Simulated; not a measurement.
**Hf3B2: a trial structure relaxed**

Where does Hf3B2 go from the start given, Mg3P2 type (Pn-3m, No. 224)?

Computed with an electronic-structure code (DFT PBE, scalar-relativistic, plane waves, PAW, unless a step's input says otherwise).

### 1 The system as given

The structure is cubic, space group Pn-3m (No. 224). The conventional cell has a = 5.478 Å, b = 5.478 Å, c = 5.478 Å, α = 90.00°, β = 90.00°, γ = 90.00°. Hf (site symmetry -42m) has 4 B at 2.37 Å as nearest neighbours. Around B (site symmetry -3m) lie 6 Hf at 2.37 Å.

Structure file:

```xyz
10
Lattice="5.4780 0.0000 0.0000 0.0000 5.4780 0.0000 0.0000 0.0000 5.4780" Properties=species:S:1:pos:R:3 pbc="T T T"
Hf    0.0000    2.7390    2.7390
Hf    0.0000    2.7390    0.0000
Hf    2.7390    0.0000    2.7390
Hf    0.0000    0.0000    2.7390
Hf    2.7390    0.0000    0.0000
Hf    2.7390    2.7390    0.0000
B     1.3695    1.3695    1.3695
B     1.3695    4.1085    4.1085
B     4.1085    4.1085    1.3695
B     4.1085    1.3695    4.1085
```

### 2 Probe: one point at the start

Contents of input.yaml:

```yaml
crystal:
  lattice:
    - [5.4779870798, 0.0, 0.0]
    - [0.0, 5.4779870798, 0.0]
    - [0.0, 0.0, 5.4779870798]
  atoms:
    - { symbol: Hf, position: [0.0, 0.5, 0.5] }
    - { symbol: Hf, position: [0.0, 0.5, 0.0] }
    - { symbol: Hf, position: [0.5, 0.0, 0.5] }
    - { symbol: Hf, position: [0.0, 0.0, 0.5] }
    - { symbol: Hf, position: [0.5, 0.0, 0.0] }
    - { symbol: Hf, position: [0.5, 0.5, 0.0] }
    - { symbol: B, position: [0.25, 0.25, 0.25] }
    - { symbol: B, position: [0.25, 0.75, 0.75] }
    - { symbol: B, position: [0.75, 0.75, 0.25] }
    - { symbol: B, position: [0.75, 0.25, 0.75] }
basis:
  ecutwfc: 420
kpoints:
  mp_grid: { grid: [4, 4, 4] }
hamiltonian:
  xc: pbe
scf:
  occupations: { method: gaussian, width: 0.1 }
  lower_state_search: "off"
output:
  forces: true
  stress: true
  eigenvalues: true
```

Command:

```
$ dft run input.yaml --threads 1 --pin off --max-ram 2560MiB --backend cpu --events-out ev --progress --plain --runs-dir out
```

What it wrote, shortened:

```text
[...]
SCF converged after 6 iterations
Free energy (F): -94947.965995 eV
[...]
E sigma→0 (E₀):  -94947.946690 eV
Entropy (-TS):   -0.038610 eV (-3.861 meV/atom)
Fermi energy:    17.085410 eV
[...]
--- Forces (eV/Å), atoms counted from 1 ---
  atom   1  Hf    -0.00000000     0.00000000    -0.00000000
  atom   2  Hf     0.00000000    -0.00000000    -0.00000000
  atom   3  Hf    -0.00000000    -0.00000000     0.00000000
  atom   4  Hf    -0.00000000    -0.00000000    -0.00000000
  atom   5  Hf     0.00000000     0.00000000     0.00000000
  atom   6  Hf    -0.00000000    -0.00000000    -0.00000000
  atom   7  B      0.00000000    -0.00000000     0.00000000
  atom   8  B      0.00000000     0.00000000     0.00000000
[...]
--- Stress (GPa, compression-positive) ---
       17.724909      -0.000000      -0.000000
        0.000000      17.724909       0.000000
       -0.000000       0.000000      17.724909
  P = ⅓ Tr σ = 17.7249 GPa (177.249 kbar)
--- Band table (eV; the first three rows and the last of 10) ---
[...]
```

Run time: 19 s. Hardware: 1 thread of an x86-64 CPU, shared host; peak memory 0.51 GiB.

The probe gives pressure 17.7 GPa, largest force 0.00 eV/Å, gap on this mesh none (metal). Stress or forces are large, so a loose relaxation on a coarse mesh comes first.

### 3 Coarse relaxation

Edit input.yaml of step 2 so:

```diff
@@ -29 +29,6 @@
   eigenvalues: true
+relax:
+  adjacent_minimum: "off"
+  f_tol: 0.04
+  max_steps: 70
+  cell: { stress_tol: 0.4 }
```

Command:

```
$ dft run input.yaml --threads 1 --pin off --max-ram 2560MiB --backend cpu --events-out ev --progress --plain --runs-dir out
```

What it wrote:

```text
Warning: RAYON_NUM_THREADS=1 ignored (pool sized by the plan → 1); use --threads N
Engine: dft, x86_64-unknown-linux-gnu
Pseudopotentials: kind: paw
Pseudopotential: Hf, paw, valence charge 26, recommended cutoff 420 eV (normal), Hf.paw
Pseudopotential: B, paw, valence charge 3, recommended cutoff 420 eV (normal), B.paw
Functional definition: PBE
  parameter kappa = 0.804
  parameter beta = 0.06672455060314922
  exchange = pbe_x(kappa = kappa, mu = beta*pi^2/3)
  correlation = pbe_c(beta = beta)
Crystal: 10 atoms, lattice volume = 164.385 Å³
Basis set: ecut = 420 eV, 3191 PW (Γ), exchange–correlation on 80×80×80 points (8 copies of the dense FFT grid, shifted against one another)
Bands: 101, of which v1, the nominal top of the filled ones, is band 84 counted from 1 (83 counted from 0)
Symmetry: 48 space group operations
Space group: Pn-3m (ITA 224), of the structure as read, at distance tolerance 5.5e-5 Å
k-points: 10 of 64
Non-local potential: Hf, projectors of the file, l = 0: 3, l = 1: 2, l = 2: 2, l = 3: 3
Non-local potential: B, projectors of the file, l = 0: 2, l = 1: 2, l = 2: 1
PAW form: soft (Blöchl's): semilocal exchange-correlation on the pseudo side does not see the compensation charge
PAW one-centre angular grid: Hf, 590 points (default); XC on 64 Gauss nodes
PAW one-centre angular grid: B, 110 points (default); XC on 64 Gauss nodes
Initial density: superposition of atomic densities (neutral atoms: chi_scale 0, normalization atom), corrected by the library's trained network
Initial wavefunctions: pseudopotential atomic-orbital guess
Functional: x = pbe(κ = 0.804, μ = 0.2195149727645171), c = pbe(β = 0.06672455060314922)
SCF iter   1: F=—  HF=-94947.968256 eV  |F-HF|=—  |Δ(HF+E_count)|=         —  Δρ=3.97e-3  dr2=1.04e-2  ethr=1.77e-3  ⟨swp⟩=5.1  Hψ=3140  notcnv=0  defer=18
preconditioner: auto → LDOS  [insulator: Δε(μ)=0.102 eV  Ē_g=16.586 eV  σ=0.100 eV  W_gap=0.51  n_scr=56 (ndim 8)  ℏωp=36.2 eV  f_vac=0.018  D(μ)=7.60/eV (n_scr^D=80)  ε∞_Penn≈5.8  β→1.0]
SCF iter   2: F=—  HF=-94947.965736 eV  |F-HF|=—  |Δ(HF+E_count)|=   2.52e-3  Δρ=5.32e-4  dr2=2.32e-4  ethr=6.18e-6  ⟨swp⟩=2.4  Hψ=2104  notcnv=0  defer=21
SCF iter   3: F=—  HF=-94947.966111 eV  |F-HF|=—  |Δ(HF+E_count)|=   3.75e-4  Δρ=2.90e-4  dr2=8.08e-5  ethr=1.38e-7  ⟨swp⟩=2.4  Hψ=1861  notcnv=0  defer=21
SCF iter   4: F=—  HF=-94947.965981 eV  |F-HF|=—  |Δ(HF+E_count)|=   1.30e-4  Δρ=1.20e-4  dr2=2.51e-5  ethr=4.81e-8  ⟨swp⟩=2.9  Hψ=2064  notcnv=0  defer=21
SCF iter   5: F=—  HF=-94947.965995 eV  |F-HF|=—  |Δ(HF+E_count)|=   1.45e-5  Δρ=2.80e-5  dr2=9.67e-7  ethr=1.49e-8  ⟨swp⟩=2.5  Hψ=2055  notcnv=0  defer=21
SCF iter   6: F=-94947.965995 eV  HF=-94947.965995 eV  |F-HF|=1.08e-8  |Δ(HF+E_count)|=   2.72e-7  Δρ=4.52e-6  dr2=3.05e-8  ethr=5.95e-11  ⟨swp⟩=12.2  Hψ=6375  notcnv=0
SCF 1 converged in 6 iterations: F = -94947.965995 eV  dr2 = 3.05e-8
relax step   1: F+E_penalty+E_count = -94947.96599546 eV  Δ(F+E_penalty+E_count) = +0.000e0 eV  max|allowed force component| = 1.804e-17 eV/Å  Δτ_max = 0.0000 Å  P = +17.725 GPa  Ω = 164.385 Å³  (6 SCF iters, dr2 threshold 1.00e-7 eV, accepted)
Crystal: 10 atoms, lattice volume = 189.618 Å³
Basis set: ecut = 420 eV, 3743 PW (Γ), exchange–correlation on 80×80×80 points (8 copies of the dense FFT grid, shifted against one another)
Initial density: handed on by an earlier stage of this run
Initial wavefunctions: those handed on with the density
iter 1 solved again at ethr=5.20e-4 eV; its pass at ethr=3.10e-3 eV (dr2=8.73e-1 eV) is discarded
SCF iter   1: F=—  HF=-94949.307672 eV  |F-HF|=—  |Δ(HF+E_count)|=         —  Δρ=1.54e-2  dr2=8.77e-1  ethr=5.20e-4  ⟨swp⟩=1.6  Hψ=5186  notcnv=0
preconditioner: auto → LDOS  [metal: Δε(μ)=0.048 eV  Ē_g=16.555 eV  σ=0.100 eV  W_gap=0.26  n_scr=56 (ndim 8)  ℏωp=33.7 eV  f_vac=0.042  D(μ)=9.20/eV (n_scr^D=80)  β→1.0]
SCF iter   2: F=—  HF=-94949.049371 eV  |F-HF|=—  |Δ(HF+E_count)|=   2.58e-1  Δρ=4.41e-3  dr2=3.20e-2  ethr=5.20e-4  ⟨swp⟩=2.1  Hψ=1360  notcnv=0
SCF iter   3: F=—  HF=-94949.071286 eV  |F-HF|=—  |Δ(HF+E_count)|=   2.19e-2  Δρ=2.79e-3  dr2=1.27e-2  ethr=1.91e-5  ⟨swp⟩=2.0  Hψ=1967  notcnv=0  defer=2
SCF iter   4: F=—  HF=-94949.049073 eV  |F-HF|=—  |Δ(HF+E_count)|=   2.22e-2  Δρ=7.98e-4  dr2=8.91e-4  ethr=7.55e-6  ⟨swp⟩=2.7  Hψ=2096  notcnv=0  defer=2
SCF iter   5: F=—  HF=-94949.048350 eV  |F-HF|=—  |Δ(HF+E_count)|=   7.23e-4  Δρ=7.32e-5  dr2=7.70e-6  ethr=5.30e-7  ⟨swp⟩=2.0  Hψ=1779  notcnv=0  defer=2
SCF iter   6: F=—  HF=-94949.048601 eV  |F-HF|=—  |Δ(HF+E_count)|=   2.51e-4  Δρ=1.74e-5  dr2=5.00e-7  ethr=5.95e-10  ⟨swp⟩=9.4  Hψ=5589  notcnv=0
SCF iter   7: F=-94949.048601 eV  HF=-94949.048601 eV  |F-HF|=5.01e-9  |Δ(HF+E_count)|=   3.66e-7  Δρ=4.87e-6  dr2=2.09e-8  ethr=2.97e-10  ⟨swp⟩=3.8  Hψ=3925  notcnv=0
SCF 2 converged in 7 iterations: F = -94949.048601 eV  dr2 = 2.09e-8
relax step   2: F+E_penalty+E_count = -94949.04860125 eV  Δ(F+E_penalty+E_count) = -1.083e0 eV  max|allowed force component| = 1.318e-17 eV/Å  Δτ_max = 0.0000 Å  P = -1.884 GPa  Ω = 189.618 Å³  energy of the carried Pulay correction = -1.450e-2 eV  (7 SCF iters, dr2 threshold 1.00e-6 eV, accepted)
Crystal: 10 atoms, lattice volume = 186.863 Å³
iter 1 solved again at ethr=4.80e-6 eV; its pass at ethr=3.10e-3 eV (dr2=8.06e-3 eV) is discarded
SCF iter   1: F=—  HF=-94949.070741 eV  |F-HF|=—  |Δ(HF+E_count)|=         —  Δρ=1.50e-3  dr2=8.03e-3  ethr=4.80e-6  ⟨swp⟩=2.4  Hψ=4449  notcnv=0
preconditioner: auto → LDOS  [metal: Δε(μ)=0.128 eV  Ē_g=16.482 eV  σ=0.100 eV  W_gap=0.49  n_scr=56 (ndim 8)  ℏωp=33.9 eV  f_vac=0.026  D(μ)=7.62/eV (n_scr^D=80)  β→1.0]
SCF iter   2: F=—  HF=-94949.068394 eV  |F-HF|=—  |Δ(HF+E_count)|=   2.35e-3  Δρ=4.64e-4  dr2=3.70e-4  ethr=4.78e-6  ⟨swp⟩=2.1  Hψ=1258  notcnv=0
SCF iter   3: F=—  HF=-94949.068739 eV  |F-HF|=—  |Δ(HF+E_count)|=   3.45e-4  Δρ=2.20e-4  dr2=8.18e-5  ethr=2.20e-7  ⟨swp⟩=2.2  Hψ=1996  notcnv=0
SCF iter   4: F=—  HF=-94949.068606 eV  |F-HF|=—  |Δ(HF+E_count)|=   1.32e-4  Δρ=8.27e-5  dr2=1.54e-5  ethr=4.87e-8  ⟨swp⟩=2.0  Hψ=1853  notcnv=0
SCF iter   5: F=—  HF=-94949.068600 eV  |F-HF|=—  |Δ(HF+E_count)|=   6.06e-6  Δρ=2.44e-5  dr2=1.12e-6  ethr=9.17e-9  ⟨swp⟩=2.0  Hψ=1611  notcnv=0
SCF iter   6: F=-94949.068600 eV  HF=-94949.068600 eV  |F-HF|=1.01e-8  |Δ(HF+E_count)|=   5.72e-7  Δρ=4.36e-6  dr2=3.10e-8  ethr=5.95e-10  ⟨swp⟩=6.0  Hψ=4341  notcnv=0
SCF 3 converged in 6 iterations: F = -94949.068600 eV  dr2 = 3.10e-8
relax step   3: F+E_penalty+E_count = -94949.06859967 eV  Δ(F+E_penalty+E_count) = -2.000e-2 eV  max|allowed force component| = 1.550e-17 eV/Å  Δτ_max = 0.0000 Å  P = -0.253 GPa  Ω = 186.863 Å³  energy of the carried Pulay correction = -1.302e-2 eV  (6 SCF iters, dr2 threshold 1.00e-6 eV, accepted)
Initial wavefunctions: pseudopotential atomic-orbital guess (no wavefunctions were taken with the density)
iter 1 solved again at ethr=1.13e-7 eV; its pass at ethr=3.10e-3 eV (dr2=1.90e-4 eV) is discarded
SCF iter   1: F=—  HF=-94949.084339 eV  |F-HF|=—  |Δ(HF+E_count)|=         —  Δρ=2.40e-4  dr2=1.64e-5  ethr=1.13e-7  ⟨swp⟩=3.9  Hψ=5931  notcnv=0
preconditioner: auto → LDOS  [metal: Δε(μ)=0.118 eV  Ē_g=16.489 eV  σ=0.100 eV  W_gap=0.47  n_scr=56 (ndim 8)  ℏωp=33.9 eV  f_vac=0.027  D(μ)=7.62/eV (n_scr^D=80)  β→1.0]
SCF iter   2: F=—  HF=-94949.084683 eV  |F-HF|=—  |Δ(HF+E_count)|=   3.44e-4  Δρ=1.19e-4  dr2=2.19e-5  ethr=9.75e-9  ⟨swp⟩=3.4  Hψ=2293  notcnv=0
SCF iter   3: F=—  HF=-94949.084660 eV  |F-HF|=—  |Δ(HF+E_count)|=   2.30e-5  Δρ=2.31e-5  dr2=7.06e-7  ethr=9.75e-9  ⟨swp⟩=2.8  Hψ=1953  notcnv=0
SCF iter   4: F=—  HF=-94949.084638 eV  |F-HF|=—  |Δ(HF+E_count)|=   2.21e-5  Δρ=2.15e-6  dr2=3.13e-9  ethr=3.81e-12  ⟨swp⟩=5.1  Hψ=5311  notcnv=0
SCF iter   5: F=-94949.084638 eV  HF=-94949.084638 eV  |F-HF|=1.16e-10  |Δ(HF+E_count)|=   3.99e-9  Δρ=4.21e-7  dr2=2.54e-10  ethr=1.86e-12  ⟨swp⟩=2.7  Hψ=3811  notcnv=0
SCF 4 converged in 5 iterations: F = -94949.084638 eV  dr2 = 2.54e-10
relax step   4: F+E_penalty+E_count = -94949.08463811 eV  Δ(F+E_penalty+E_count) = -1.604e-2 eV  max|allowed force component| = 1.388e-17 eV/Å  Δτ_max = 0.0000 Å  P = -0.205 GPa  Ω = 186.863 Å³  stress off target by 2.05e-1 GPa  SCF on the basis re-selected at this cell (its energy is not comparable with the rows above)  (5 SCF iters)
basis re-selected at this cell: Δ(F+E_penalty+E_count) = -1.604e-2 eV, ΔP = +0.048 GPa vs the last step (what re-selecting the basis moved, of the pressure what is left beyond the Pulay correction that the steps carried, after the strain that the cell walked since its last selection, with what the two solves' SCF thresholds leave and, on support functions, any second-order correction that the steps lacked; it is no measure of the basis error at this ecutwfc). This SCF's stress stands 2.05e-1 GPa from its target on what of the cell is left free (relax.cell.stress_tol is 4.00e-1 GPa) and its largest allowed force component is 1.39e-17 eV/Å (relax.f_tol is 4.00e-2 eV/Å): within both
SCF converged after 5 iterations
Free energy (F): -94949.084638 eV
Harris-Foulkes:  -94949.084638 eV  (|F-HF|=1.16e-10)
Internal energy: -94949.046548 eV  (E = F + TS)
E sigma→0 (E₀):  -94949.065593 eV
Entropy (-TS):   -0.038090 eV (-3.809 meV/atom)
Fermi energy:    14.699023 eV
--- Per-component energies (eV) ---
  E_band       = -420.477524
  E_kinetic    = 2728.456043
  E_local      = -37055.247851  (includes V_loc(G=0)·N_el)
  E_nonlocal   = -7415.637633
  E_hartree    = 17274.338854
  E_xc         = -1924.835425
  E_vxc        = -1744.204323  (∫ρ·V_xc dr)
  E_paw        = -41883.017852  (= ΣΔE_a)
  E_vpaw       = 8517.480046  (= ΣTr[D̂ρ^β])
  E_aug_tail   = -0.000015  (compensation charges beyond the density's cutoff)
  E_ewald      = -26673.102668
  E_smearing   = -0.038090  (= −TS)
  E_closure    = 0.000000  (closes the sum)
  Σ components = -94949.084638   (vs F -94949.084638, Δ=0.00e0)
--- Forces (eV/Å), atoms counted from 1 ---
  atom   1  Hf    -0.00000000     0.00000000     0.00000000
  atom   2  Hf    -0.00000000    -0.00000000    -0.00000000
  atom   3  Hf     0.00000000    -0.00000000     0.00000000
  atom   4  Hf     0.00000000     0.00000000     0.00000000
  atom   5  Hf     0.00000000    -0.00000000    -0.00000000
  atom   6  Hf    -0.00000000    -0.00000000    -0.00000000
  atom   7  B      0.00000000     0.00000000    -0.00000000
  atom   8  B      0.00000000     0.00000000     0.00000000
  atom   9  B      0.00000000     0.00000000    -0.00000000
  atom  10  B      0.00000000     0.00000000     0.00000000
  max |Σ_I F_I| component: 3.90e-18 eV/Å
--- Stress (GPa, compression-positive) ---
       -0.204723       0.000000      -0.000000
        0.000000      -0.204723       0.000000
       -0.000000       0.000000      -0.204723
  P = ⅓ Tr σ = -0.2047 GPa (-2.047 kbar)
--- Band table (eV; the first three rows and the last of 10) ---
  k-point 0: bands = ["-46.8742", "-46.8355", "-46.8355", "-46.7614", "-46.7614", "-46.7260", "-16.0689", "-16.0689", "-16.0689", "-16.0372", "-16.0372", "-16.0372", "-15.5354", "-15.5354", "-15.5354", "-15.5027", "-15.5027", "-15.5027", "-14.9695", "-14.9695", "-14.9695", "-14.9650", "-14.9650", "-14.9650", "3.1693", "3.1693", "3.1693", "3.1781", "3.1781", "3.1781", "3.1815", "3.1867", "3.1867", "3.1867", "3.1926", "3.1926", "3.1926", "3.2014", "3.2014", "3.2014", "3.2123", "3.2123", "3.2123", "3.2186", "3.2186", "3.2263", "3.2263", "3.2263", "3.2470", "3.2470", "3.2470", "3.2475", "3.2475", "3.2530", "3.2640", "3.2640", "3.2640", "3.2785", "3.2785", "3.2785", "3.2986", "3.2986", "3.2986", "3.3081", "3.3081", "3.3081", "6.3398", "8.8436", "8.8436", "8.8436", "10.2628", "10.2628", "11.6180", "12.0473", "12.0473", "12.0473", "13.3805", "13.3805", "13.9141", "13.9141", "13.9141", "14.0853", "14.4763", "14.4763", "14.4763", "14.7296", "15.4110", "15.4110", "15.4110", "17.6104", "17.6104", "18.1529", "18.1881", "18.1881", "18.5147", "18.5147", "18.5147", "18.6558", "18.6558", "18.6558", "20.1933"]
  k-point 1: bands = ["-46.8670", "-46.8396", "-46.8247", "-46.7724", "-46.7578", "-46.7328", "-16.0620", "-16.0620", "-16.0385", "-16.0385", "-15.9273", "-15.8903", "-15.5421", "-15.5335", "-15.5335", "-15.5087", "-15.5087", "-15.4972", "-15.1362", "-15.1259", "-14.9702", "-14.9702", "-14.9667", "-14.9667", "3.1715", "3.1715", "3.1781", "3.1786", "3.1786", "3.1870", "3.1887", "3.1888", "3.1903", "3.1903", "3.1954", "3.1960", "3.1960", "3.2018", "3.2034", "3.2034", "3.2100", "3.2144", "3.2156", "3.2156", "3.2228", "3.2241", "3.2246", "3.2246", "3.2402", "3.2433", "3.2441", "3.2441", "3.2478", "3.2513", "3.2608", "3.2608", "3.2630", "3.2724", "3.2724", "3.2790", "3.2847", "3.2968", "3.2972", "3.2972", "3.3041", "3.3041", "6.6509", "8.3797", "8.8783", "8.8783", "10.4800", "10.7651", "11.6837", "11.8442", "12.3119", "12.3119", "12.9556", "13.5945", "13.6257", "13.6257", "14.2464", "14.2642", "14.2667", "14.5283", "14.5283", "14.5850", "15.2965", "15.2965", "15.6744", "17.5321", "17.6615", "17.9476", "18.1502", "18.1502", "18.3335", "18.5257", "18.5659", "19.0685", "19.1189", "19.1189", "19.4835"]
  k-point 2: bands = ["-46.8517", "-46.8517", "-46.7986", "-46.7986", "-46.7469", "-46.7469", "-16.0520", "-16.0520", "-16.0430", "-16.0430", "-15.6231", "-15.6231", "-15.5291", "-15.5291", "-15.5232", "-15.5232", "-15.5173", "-15.5173", "-15.4332", "-15.4332", "-14.9706", "-14.9706", "-14.9686", "-14.9686", "3.1738", "3.1738", "3.1781", "3.1781", "3.1888", "3.1888", "3.1953", "3.1953", "3.1971", "3.1971", "3.2015", "3.2015", "3.2016", "3.2016", "3.2125", "3.2125", "3.2133", "3.2133", "3.2160", "3.2160", "3.2173", "3.2173", "3.2305", "3.2305", "3.2306", "3.2306", "3.2332", "3.2332", "3.2490", "3.2490", "3.2610", "3.2610", "3.2621", "3.2621", "3.2659", "3.2659", "3.2830", "3.2830", "3.2974", "3.2974", "3.2996", "3.2996", "7.4487", "7.4487", "8.9134", "8.9134", "11.0168", "11.0168", "11.9123", "11.9123", "12.6313", "12.6313", "12.9139", "12.9139", "13.0251", "13.0251", "14.5325", "14.5325", "14.5546", "14.5546", "14.5774", "14.5774", "15.1863", "15.1863", "16.8518", "16.8518", "17.6663", "17.6663", "18.1113", "18.1113", "18.3691", "18.3691", "18.5953", "18.5953", "19.2617", "19.2617", "19.2790"]
  k-point 9: bands = ["-46.7993", "-46.7993", "-46.7993", "-46.7993", "-46.7993", "-46.7993", "-15.5796", "-15.5566", "-15.5506", "-15.5506", "-15.5506", "-15.5392", "-15.5392", "-15.5392", "-15.5149", "-15.5149", "-15.5149", "-15.5142", "-15.5142", "-15.5020", "-15.5020", "-15.5020", "-15.5017", "-15.5017", "3.1931", "3.2043", "3.2043", "3.2055", "3.2098", "3.2098", "3.2098", "3.2107", "3.2107", "3.2107", "3.2119", "3.2119", "3.2168", "3.2168", "3.2168", "3.2171", "3.2171", "3.2171", "3.2257", "3.2257", "3.2257", "3.2293", "3.2293", "3.2293", "3.2297", "3.2297", "3.2306", "3.2306", "3.2422", "3.2435", "3.2454", "3.2454", "3.2454", "3.2455", "3.2455", "3.2455", "3.2495", "3.2495", "3.2495", "3.2515", "3.2515", "3.2515", "8.3724", "8.3724", "8.3724", "8.5987", "11.2265", "11.2265", "11.2265", "12.2955", "13.0119", "13.0119", "13.0119", "13.3265", "13.3265", "14.0863", "14.0863", "14.0863", "15.7212", "15.7212", "15.7212", "16.2405", "16.2405", "16.2405", "16.5072", "16.5072", "16.6449", "17.3492", "17.3492", "17.3492", "17.4244", "17.4244", "17.4244", "17.6677", "17.6677", "17.6677", "17.9991"]
--- Relaxed structure (3 steps of the walk, 3 accepted, 1 SCFs on fresh bases) ---
  F+E_penalty+E_count = -94949.08463811 eV   max|allowed force component| = 1.388e-17 eV/Å   (the final SCF, on the basis selected at the relaxed cell)
  cell:  # Å, volume = 186.8631 Å³
    - [5.717083575919133, -3.4666738998970245e-33, -9.62964972193618e-34]
    - [-3.4666738998970245e-33, 5.717083575919133, 5.135813185032629e-34]
    - [-8.9876730738071e-34, 5.135813185032629e-34, 5.717083575919133]
  atoms:
    - { symbol: Hf, position: [3.334801078403033e-34, 0.5, 0.5] }
    - { symbol: Hf, position: [7.985861376915642e-34, 0.5, 2.3299523187920952e-33] }
    - { symbol: Hf, position: [0.5, 2.9939827327098594e-34, 0.5] }
    - { symbol: Hf, position: [3.3256454478941493e-34, -7.561635237286545e-35, 0.5] }
    - { symbol: Hf, position: [0.5, -2.6239121475408048e-34, -2.539561323662465e-33] }
    - { symbol: Hf, position: [0.5, 0.5, -1.0471294613009587e-34] }
    - { symbol: B, position: [0.25, 0.25, 0.25] }
    - { symbol: B, position: [0.25, 0.7499999999999999, 0.7499999999999999] }
    - { symbol: B, position: [0.7499999999999999, 0.7499999999999999, 0.25] }
    - { symbol: B, position: [0.7499999999999999, 0.25, 0.7499999999999999] }
```

It took 2 min on 1 thread of an x86-64 CPU, shared host; peak memory 0.55 GiB.

The steps of the relaxation:

```csv
step,energy from step 1 (eV/cell),largest force component (eV/Å),pressure (GPa),volume (Å³)
1,0.0000,0.0000,17.72,164.39
2,-1.0826,0.0000,-1.88,189.62
3,-1.1026,0.0000,-0.25,186.86
4,-1.1186,0.0000,-0.20,186.86
```

Step 1 is the start. Step 4 repeats the geometry before it on a plane-wave basis chosen anew for that cell, so its energy need not be comparable with the rows above.

|  | before | after | change |
| --- | --- | --- | --- |
| a (Å) | 5.478 | 5.717 | +4.4 % |
| b (Å) | 5.478 | 5.717 | +4.4 % |
| c (Å) | 5.478 | 5.717 | +4.4 % |
| volume (Å³/atom) | 16.44 | 18.69 | +13.7 % |
| shortest distance (Å) | 2.372 | 2.476 | +4.4 % |
| space group (0.01 Å) | Pn-3m | Pn-3m | same |

Forces and stress were held to the start's 48 operations: a distortion of lower symmetry was not tested.

(Continued in part 2 of 2.)
